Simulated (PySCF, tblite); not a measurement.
# C₆H₁₅BSe: geometry, infrared bands and NMR shifts

What infrared bands and NMR shifts should C₆H₁₅BSe (`CBC(C)(C)C[Se]C`) show?

Programs: tblite 0.8.0 and PySCF 2.14.0, with density-fitted response routines of our own. Each step states its level of theory. These are calculated values for one molecule in the gas phase, unless marked as measured. Atoms are numbered from 0 throughout.

### 1 The molecule as given

23 atoms, charge 0, multiplicity 1; geometry from: force field or distance geometry start.

Bonds of the start (Å): C0–B1 1.57, B1–C2 1.59, C2–C3 1.54, C2–C4 1.50, C2–C5 1.50, C5–Se6 1.92, Se6–C7 1.96, C0–H8 1.12, C0–H9 1.11, C0–H10 1.13, B1–H11 1.18, C3–H12 1.12, C3–H13 1.10, C3–H14 1.10, C4–H15 1.11, C4–H16 1.13, C4–H17 1.13, C5–H18 1.12, C5–H19 1.12, C7–H20 1.10, C7–H21 1.09, C7–H22 1.11.

### 2 Relaxing the molecule with GFN2-xTB

What the job is given:

```
{"job": {"kind": "relax", "xc": "GFN2-xTB", "basis": "xTB"}, "charge": 0, "multiplicity": 1}
C     -2.322400     1.403700     0.450300
B     -1.223200     0.769300    -0.472100
C     -0.485200    -0.604700    -0.162700
C     -0.816200    -1.525800    -1.350100
C     -0.943600    -1.319300     1.071800
C      1.009200    -0.466700    -0.225400
Se     1.703100     0.799700     1.045500
C      3.409500     1.497600     0.391900
H     -3.257100     0.779500     0.488200
H     -1.965000     1.684800     1.465500
H     -2.653900     2.374900    -0.032000
H     -0.655800     1.503000    -1.201000
H     -0.298800    -2.485400    -1.111000
H     -0.429100    -1.092100    -2.289200
H     -1.898100    -1.731100    -1.332700
H     -0.650900    -0.853600     2.030200
H     -0.437600    -2.325200     1.067200
H     -2.040400    -1.576100     1.043800
H      1.458700    -1.472900    -0.010400
H      1.355600    -0.154300    -1.247100
H      4.238500     1.240400     1.068800
H      3.316000     2.565200     0.192200
H      3.582000     1.016100    -0.598300
```

Command:

```
$ OMP_NUM_THREADS=1 python probes_run.py task.json out
```

One launch serves the whole session: the jobs run in the order shown.

What it wrote:

```text
step      E/eV     max force
  0    -676.36893    2.156
  1    -676.66266    1.231
  2    -676.77976    0.764
  3    -676.84710    0.577
  4    -676.89368    0.332
  5    -676.91137    0.262
  6    -676.92476    0.240
  7    -676.93705    0.255
  8    -676.95024    0.298
  9    -676.96308    0.246
 10    -676.97366    0.200
 11    -676.98042    0.161
 12    -676.98540    0.161
 13    -676.99075    0.199
 14    -676.99702    0.226
 15    -677.00319    0.163
 16    -677.00772    0.129
 17    -677.01074    0.112
 18    -677.01348    0.152
 19    -677.01621    0.126
 20    -677.01824    0.094
 21    -677.01948    0.087
 22    -677.02041    0.078
 23    -677.02128    0.071
 24    -677.02202    0.057
 25    -677.02253    0.048
 26    -677.02289    0.049
 27    -677.02317    0.045
 28    -677.02337    0.028
 29    -677.02352    0.021
 30    -677.02363    0.025
 31    -677.02374    0.027
 32    -677.02383    0.019
 33    -677.02391    0.019
 34    -677.02398    0.020
 35    -677.02407    0.031
 36    -677.02418    0.030
 37    -677.02429    0.021
 38    -677.02437    0.023
 39    -677.02444    0.017
 40    -677.02449    0.018
 41    -677.02453    0.013
 42    -677.02457    0.019
 43    -677.02461    0.018
 44    -677.02465    0.017
 45    -677.02469    0.015
 46    -677.02473    0.015
 47    -677.02477    0.023
 48    -677.02483    0.025
 49    -677.02489    0.020
 50    -677.02494    0.015
 51    -677.02497    0.013
 52    -677.02500    0.016
 53    -677.02504    0.017
 54    -677.02508    0.017
 55    -677.02513    0.013
 56    -677.02517    0.013
 57    -677.02522    0.017
 58    -677.02528    0.022
 59    -677.02535    0.022
 60    -677.02545    0.023
 61    -677.02556    0.025
 62    -677.02569    0.023
 63    -677.02582    0.031
 64    -677.02598    0.040
 65    -677.02617    0.047
 66    -677.02643    0.046
 67    -677.02673    0.043
 68    -677.02705    0.048
 69    -677.02743    0.058
 70    -677.02795    0.069
 71    -677.02878    0.078
 72    -677.03010    0.085
 73    -677.02630    0.313
 74    -677.03230    0.129
 75    -677.03365    0.068
 76    -677.03464    0.175
 77    -677.03598    0.079
 78    -677.03719    0.059
 79    -677.04030    0.099
 80    -677.04138    0.051
 81    -677.04201    0.060
 82    -677.04248    0.060
 83    -677.04305    0.047
 84    -677.04396    0.053
 85    -677.04466    0.056
 86    -677.04547    0.064
 87    -677.04675    0.071
 88    -677.04827    0.093
 89    -677.04980    0.088
 90    -677.05106    0.070
 91    -677.05208    0.074
 92    -677.05223    0.135
 93    -677.05341    0.079
 94    -677.05400    0.059
 95    -677.05503    0.048
 96    -677.05573    0.063
 97    -677.05710    0.085
 98    -677.05877    0.071
 99    -677.06031    0.079
100    -677.06119    0.173
101    -677.06231    0.145
102    -677.06391    0.110
103    -677.06745    0.086
104    -677.06889    0.103
105    -677.07036    0.098
106    -677.07112    0.079
107    -677.07180    0.048
108    -677.07228    0.068
109    -677.07292    0.083
110    -677.07361    0.060
111    -677.07421    0.054
112    -677.07493    0.049
113    -677.07548    0.040
114    -677.07592    0.035
115    -677.07623    0.040
116    -677.07669    0.036
117    -677.07722    0.056
118    -677.07785    0.067
119    -677.07844    0.057
120    -677.07898    0.050
121    -677.07947    0.046
122    -677.07988    0.039
123    -677.08021    0.046
124    -677.08055    0.041
125    -677.08106    0.045
126    -677.08176    0.048
127    -677.08220    0.038
128    -677.08252    0.037
129    -677.08280    0.034
130    -677.08310    0.032
131    -677.08339    0.033
132    -677.08365    0.036
133    -677.08387    0.035
134    -677.08409    0.042
135    -677.08428    0.042
136    -677.08447    0.039
137    -677.08468    0.030
138    -677.08492    0.035
139    -677.08520    0.036
140    -677.08549    0.047
141    -677.08580    0.045
142    -677.08609    0.037
143    -677.08640    0.037
144    -677.08658    0.029
145    -677.08671    0.027
146    -677.08680    0.024
147    -677.08692    0.024
148    -677.08704    0.027
149    -677.08716    0.023
150    -677.08725    0.017
151    -677.08731    0.018
152    -677.08736    0.014
153    -677.08739    0.012
154    -677.08742    0.010
155    -677.08743    0.009
```

The steps of the relaxation: (not every step is listed)

```csv
step,energy from step 0 (eV),largest force (eV/Å)
0,0.0000,2.1565
1,-0.2937,1.2309
2,-0.4108,0.7638
3,-0.4782,0.5772
4,-0.5248,0.3316
5,-0.5424,0.2619
6,-0.5558,0.2405
7,-0.5681,0.2551
8,-0.5813,0.2983
22,-0.6515,0.0778
36,-0.6553,0.0300
50,-0.6560,0.0148
64,-0.6571,0.0403
78,-0.6683,0.0590
92,-0.6833,0.1352
106,-0.7022,0.0791
120,-0.7101,0.0499
134,-0.7152,0.0422
148,-0.7181,0.0269
150,-0.7183,0.0168
151,-0.7184,0.0184
152,-0.7184,0.0145
153,-0.7185,0.0122
154,-0.7185,0.0102
155,-0.7185,0.0090
```

Distances of close pairs at the start and the end, largest changes first:

```
  bond  before (Å)  after (Å)  change (Å)
C5–Se6       1.924      1.974      +0.051
C0–H10       1.134      1.087      -0.047
C4–H17       1.127      1.087      -0.040
 C0–H8       1.125      1.087      -0.037
C4–H16       1.126      1.090      -0.036
 C2–C4       1.498      1.531      +0.033
C5–H19       1.123      1.092      -0.031
 C2–C5       1.502      1.532      +0.030
```

The next job starts from the end point, and lists it.

### 3 Infrared spectrum with GFN2-xTB

What the job is given:

```
{"job": {"kind": "ir", "xc": "GFN2-xTB", "basis": "xTB"}, "charge": 0, "multiplicity": 1}
C     -2.261981     1.407778     0.556735
B     -1.262213     0.817582    -0.491413
C     -0.516014    -0.581225    -0.274852
C     -0.792702    -1.512529    -1.469897
C     -0.894535    -1.317992     1.012897
C      0.992123    -0.309943    -0.260210
Se     1.540652     0.941991     1.164471
C      3.334918     1.269586     0.468970
H     -2.904432     0.667032     1.026857
H     -1.659337     1.832373     1.363883
H     -2.885936     2.211781     0.174740
H     -0.988868     1.425111    -1.457531
H     -0.239190    -2.445070    -1.363776
H     -0.502514    -1.043042    -2.407079
H     -1.853144    -1.747866    -1.520971
H     -0.671244    -0.696503     1.880405
H     -0.331442    -2.246490     1.103893
H     -1.954374    -1.560464     1.022850
H      1.559290    -1.233163    -0.104061
H      1.312374     0.152160    -1.196521
H      3.847910     1.921740     1.170059
H      3.262131     1.751467    -0.503260
H      3.863777     0.322672     0.386826
```

What it wrote:

```text
mode    cm-1     km/mol
  1      20.0      3.12
  2      45.2      0.59
  3      62.1      1.09
  4      95.1      2.25
  5     116.7      0.91
  6     147.1      0.01
  7     182.1      0.37
  8     207.0      0.03
  9     227.4      0.05
 10     256.3      0.07
 11     273.4      0.28
 12     292.1      1.39
 13     384.7      0.90
 14     407.7      0.63
 15     439.6      1.44
 16     555.5      8.43
 17     572.6     26.75
 18     635.2      4.54
 19     713.2      1.33
 20     826.3     47.75
 21     842.1    121.01
 22     869.5     20.74
 23     883.5      6.64
 24     889.3      5.87
 25     933.2      9.89
 26     963.8      2.32
 27     977.1     12.11
 28    1004.4     19.70
 29    1021.6      5.47
 30    1072.9      4.44
 31    1128.8     76.67
 32    1166.0     44.19
 33    1201.0     14.06
 34    1233.5     45.77
 35    1270.9     20.04
 36    1286.0     14.90
 37    1374.7     43.57
 38    1401.1      4.13
 39    1415.3      4.29
 40    1432.6      7.58
 41    1438.0      3.65
 42    1439.5      2.65
 43    1466.1      4.39
 44    1483.8      0.45
 45    1494.2      0.25
 46    1501.4      2.63
 47    1505.6      3.48
 48    1511.2      4.35
 49    2612.5    117.16
 50    2909.0     30.66
 51    2946.5     25.56
 52    2969.6     21.99
 53    2997.3     25.58
 54    3000.0     10.98
 55    3002.9     43.87
 56    3006.4     32.62
 57    3007.5     47.02
 58    3028.5     23.26
 59    3032.3      5.46
 60    3034.4      8.09
 61    3035.6     35.93
 62    3037.9     68.52
 63    3039.4     35.94
```

Which atoms move in the most intense modes:

```
cm⁻¹  km/mol                                 atoms
 826    47.8           H19 22 %, C5 20 %, H18 18 %
 842   121.0            B1 23 %, H11 17 %, H9 15 %
1129    76.7            B1 20 %, C2 20 %, H11 13 %
1166    44.2  H18 24 %, C2 20 %, B1 15 %, H11 10 %
1234    45.8                     C2 34 %, H19 28 %
2612   117.2                              H11 92 %
3008    47.0                    H16 67 %, H15 18 %
3038    68.5           H17 41 %, H14 31 %, H8 15 %
```

### 4 Shielding tensors: PBE0/pcSseg-1

The job, as its differences from that of step 3:

```diff
@@ -1,2 +1,2 @@
-{"job": {"kind": "ir", "xc": "GFN2-xTB", "basis": "xTB"}, "charge": 0, "multiplicity": 1}
+{"job": {"kind": "nmr", "xc": "PBE0", "basis": "pcSseg-1"}, "charge": 0, "multiplicity": 1}
 C     -2.261981     1.407778     0.556735
```

Method: GIAO PBE0/pcSseg-1 NMR shielding, non-relativistic, gas phase.

What it wrote:

```text
coarse grid: 80672 points
cycle   1  E = -2663.0849574510  dE = -5.254e-01  |g| = 8.001e-01  |ddm| = 4.168e+00
cycle   2  E = -2663.0779212840  dE =  7.036e-03  |g| = 6.396e-01  |ddm| = 9.156e-01
cycle   3  E = -2663.1499520545  dE = -7.203e-02  |g| = 1.410e-01  |ddm| = 6.350e-01
cycle   4  E = -2663.1546393566  dE = -4.687e-03  |g| = 4.209e-02  |ddm| = 1.953e-01
cycle   5  E = -2663.1551053963  dE = -4.660e-04  |g| = 1.100e-02  |ddm| = 5.372e-02
cycle   6  E = -2663.1551333021  dE = -2.791e-05  |g| = 1.940e-03  |ddm| = 1.083e-02
cycle   7  E = -2663.1551341260  dE = -8.239e-07  |g| = 8.736e-04  |ddm| = 2.766e-03
final grid: 172112 points
cycle   8  E = -2663.1551803580  dE =  5.063e-08  |g| = 1.198e-03  |ddm| = 3.368e-03
cycle   9  E = -2663.1551799821  dE =  3.759e-07  |g| = 1.684e-03  |ddm| = 2.627e-03
cycle  10  E = -2663.1551807186  dE = -7.365e-07  |g| = 1.351e-04  |ddm| = 1.587e-03
cycle  11  E = -2663.1551807229  dE = -4.322e-09  |g| = 1.266e-05  |ddm| = 1.305e-04
cycle  12  E = -2663.1551807229  dE = -3.183e-11  |g| = 6.177e-06  |ddm| = 2.011e-05
converged SCF energy = -2663.1551807229

GIAO shielding tensors (ppm)
atom      isotropic    diamagn.    paramagn.     s11        s22        s33       span
  0 C      173.157     253.000     -79.844    144.207    180.593    194.670     50.463
  1 B       10.880     193.127    -182.246    -65.616    -16.564    114.821    180.437
  2 C      152.507     246.816     -94.309    135.601    148.465    173.456     37.855
  3 C      159.501     247.216     -87.715    138.215    151.914    188.373     50.158
  4 C      159.813     249.625     -89.812    145.079    155.458    178.903     33.824
  5 C      137.598     251.358    -113.760    102.682    137.639    172.473     69.791
  6 Se    1727.987    3001.689   -1273.702   1459.120   1512.813   2212.028    752.908
  7 C      170.469     247.948     -77.480    153.307    169.341    188.757     35.450
  8 H       30.601      31.581      -0.980     25.525     31.605     34.675      9.149
  9 H       30.942      31.387      -0.444     26.183     30.954     35.690      9.507
 10 H       30.268      29.218       1.050     26.232     27.724     36.847     10.615
 11 H       24.054      32.247      -8.193     17.103     26.472     28.587     11.484
 12 H       30.782      31.164      -0.381     27.424     28.545     36.378      8.954
 13 H       30.513      31.136      -0.623     25.854     28.396     37.288     11.434
 14 H       30.869      30.692       0.177     26.104     28.449     38.055     11.951
 15 H       30.116      33.105      -2.990     25.566     30.746     34.034      8.468
 16 H       31.025      32.328      -1.303     27.910     28.757     36.409      8.500
 17 H       30.525      32.665      -2.141     26.645     28.131     36.798     10.154
 18 H       28.949      34.312      -5.363     23.831     29.239     33.778      9.948
 19 H       29.236      34.991      -5.755     22.999     30.562     34.147     11.148
 20 H       30.052      28.354       1.698     24.010     26.414     39.732     15.722
 21 H       29.612      30.092      -0.479     23.209     27.602     38.025     14.816
 22 H       29.804      29.580       0.224     23.694     27.342     38.376     14.682
```

Run time: 2.1 min. Hardware: 1 thread of Intel Xeon at 2.70GHz, shared host; peak memory 1.1 GiB.

Shifts follow as δ = σ(reference) − σ, with reference shieldings (ppm) from runs at the same level and on the same kind of geometry: ¹H TMS 31.72, ¹³C TMS 186.9, ¹¹B BF3·OEt2 100.1, ⁷⁷Se Me2Se 1758. The references are single molecules in the gas phase. Atoms listed in one row are averaged.

```
                       atoms                               environment  σ (ppm)  δ (ppm)
                          C5                      sp3 CH2 bonded to Se    137.6     49.3
                          C2  fully substituted sp3 carbon bonded to B    152.5     34.4
                      C3, C4                             methyl carbon    159.7     27.3
                          C7                methyl carbon bonded to Se    170.5     16.5
                          C0                 methyl carbon bonded to B    173.2     13.8
                         H11         hydrogen on a boron bonded to 2 C    24.05     7.66
                    H18, H19       hydrogen on an sp3 CH2 bonded to Se    29.09     2.62
               H20, H21, H22  hydrogen on a methyl carbon bonded to Se    29.82     1.89
                 H8, H9, H10   hydrogen on a methyl carbon bonded to B    30.60     1.11
H12, H13, H14, H15, H16, H17               hydrogen on a methyl carbon    30.64     1.08
                          B1                    boron bonded to 2 C, H     10.9     89.2
                         Se6                    selenium bonded to 2 C     1728       30
```

The run also stored atomic charges by several schemes (e):

```csv
atoms,Mulliken,IAO,Hirshfeld,ESP fit
C0,-0.52,-0.58,-0.20,-0.64
B1,0.40,0.19,0.17,0.42
C2,-0.70,-0.08,-0.05,0.45
"C3, C4",-0.16,-0.41,-0.12,-0.53
C5,-0.18,-0.34,-0.08,-0.86
Se6,-0.16,0.11,0.05,-0.05
C7,-0.33,-0.54,-0.14,-0.55
```

Mayer bond orders: C0–B1 1.08, B1–C2 0.86, C2–C3 1.03, C2–C4 1.02, C2–C5 1.00, C5–Se6 1.00, Se6–C7 1.03.

### 5 What came out

| quantity | value |
| --- | --- |
| strongest single infrared mode (GFN2-xTB) | 842 cm⁻¹, 121 km/mol |
| zero-point energy (GFN2-xTB) | 122.0 kcal/mol |
| ¹³C shifts against TMS (PBE0/pcSseg-1, means over atoms taken as alike) | 49.3, 34.4, 27.3, 16.5, 13.8 ppm |
| ¹H shifts against TMS (PBE0/pcSseg-1, means over atoms taken as alike) | 7.66, 2.62, 1.89, 1.11, 1.08 ppm |
| ¹¹B shifts against BF3·OEt2 (PBE0/pcSseg-1) | 89.2 ppm |
| ⁷⁷Se shifts against Me2Se (PBE0/pcSseg-1) | 30 ppm |

**Reading.** The optimisation took 155 steps and gained 0.719 eV; among the close pairs (by a distance rule), C5–Se6 changed most, from 1.924 to 1.974 Å. No mode is imaginary among the 63: a minimum at this level. The strongest single mode, at 842 cm⁻¹, has its largest shares on B1, H11 and H9 (the list is cut at 3 atoms). Unscaled tight-binding wavenumbers are off by several per cent, some by more. Its intensities can rank the bands wrongly. At PBE0/pcSseg-1: The largest span, 753 ppm, is at Se6, where the paramagnetic term is -1274 ppm. Spin-orbit coupling is left out, which matters for shieldings and couplings at and beside the heavy atoms.
